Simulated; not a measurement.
# GeSb4O7: the cost of one run

Program: an electronic-structure code. Level of theory: DFT PBEsol, scalar-relativistic, plane waves, PAW. These are calculated values, not measurements.

2 further runs of the same task are left out: 2 set aside as unsound or not needed.

### Step 1. The starting structure

Symmetry: P-3m1, No. 164, trigonal system. The conventional cell has a = 4.255 Å, b = 4.255 Å, c = 23.368 Å, α = 90.00°, β = 90.00°, γ = 120.00°. Around Ge (site symmetry -3m) lie 6 Te at 2.96 Å. Sb (site symmetry 3m) is surrounded by 6 Te at 3.00 to 3.14 Å. Around Sb (site symmetry 3m) lie 6 Te at 2.99 to 3.16 Å. Around Te (site symmetry 3m) lie 3 Sb at 3.00 Å. Te (site symmetry 3m) is surrounded by 3 Sb at 2.99 Å. Te (site symmetry 3m) has 3 Ge at 2.96 Å and 3 Sb at 3.16 Å as nearest neighbours. Around Te (site symmetry -3m) lie 6 Sb at 3.14 Å.

As a file:

```xyz
12
Lattice="4.2546 0.0000 0.0000 -2.1273 3.6846 0.0000 0.0000 0.0000 23.3676" Properties=species:S:1:pos:R:3 pbc="T T T"
Ge    0.0000    0.0000   11.6838
Sb    2.1273    1.2282   21.4041
Sb    0.0000    2.4564    8.0455
Sb    0.0000    2.4564    1.9635
Sb    2.1273    1.2282   15.3222
Te    0.0000    2.4564   19.6906
Te    2.1273    1.2282    3.6770
Te    0.0000    0.0000   17.0308
Te    2.1273    1.2282   10.0288
Te    0.0000    2.4564   13.3388
Te    0.0000    0.0000    0.0000
Te    0.0000    0.0000    6.3369
```

It goes back to an entry of the Materials Project.

This cell was relaxed beforehand with the same method: volume 30.53 Å³/atom, gap on the mesh none (metal).

### Step 2. Te → O: the starting cell

The start of GeSb4O7: fractional positions of relaxed GeSb4Te7, cell scaled by 0.786, a guess from tabulated radii.

### Step 3. Quick check of gap, pressure and forces (GeSb4O7)

The input, input.yaml:

```yaml
crystal:
  lattice:
    - [3.3455737145, 0.0, 0.0]
    - [-1.6727868572, 2.897351827, 0.0]
    - [0.0, 0.0, 18.3747840046]
  atoms:
    - { symbol: Ge, position: [0.0, 0.0, 0.5] }
    - { symbol: Sb, position: [0.6666666667, 0.3333333333, 0.9159719092] }
    - { symbol: Sb, position: [0.3333333333, 0.6666666667, 0.3442998528] }
    - { symbol: Sb, position: [0.3333333333, 0.6666666667, 0.0840280908] }
    - { symbol: Sb, position: [0.6666666667, 0.3333333333, 0.6557001472] }
    - { symbol: O, position: [0.3333333333, 0.6666666667, 0.8426438083] }
    - { symbol: O, position: [0.6666666667, 0.3333333333, 0.1573561917] }
    - { symbol: O, position: [0.0, 0.0, 0.7288187782] }
    - { symbol: O, position: [0.6666666667, 0.3333333333, 0.4291742601] }
    - { symbol: O, position: [0.3333333333, 0.6666666667, 0.5708257399] }
    - { symbol: O, position: [0.0, 0.0, 0.0] }
    - { symbol: O, position: [0.0, 0.0, 0.2711812218] }
basis:
  ecutwfc: 420
kpoints:
  mp_grid: { grid: [6, 6, 1] }
hamiltonian:
  xc: pbesol
scf:
  occupations: { method: gaussian, width: 0.1 }
output:
  forces: true
  stress: true
  eigenvalues: true
```

The run is started by

```
$ dft run input.yaml --threads 2 --pin off --max-ram 5120MiB --backend cpu --events-out ev --progress --plain --runs-dir out
```

Q: Estimate wall time and peak memory on 2 threads of Arm Neoverse V2, shared host.

About 3.1 s, with a peak of 0.52 GiB.
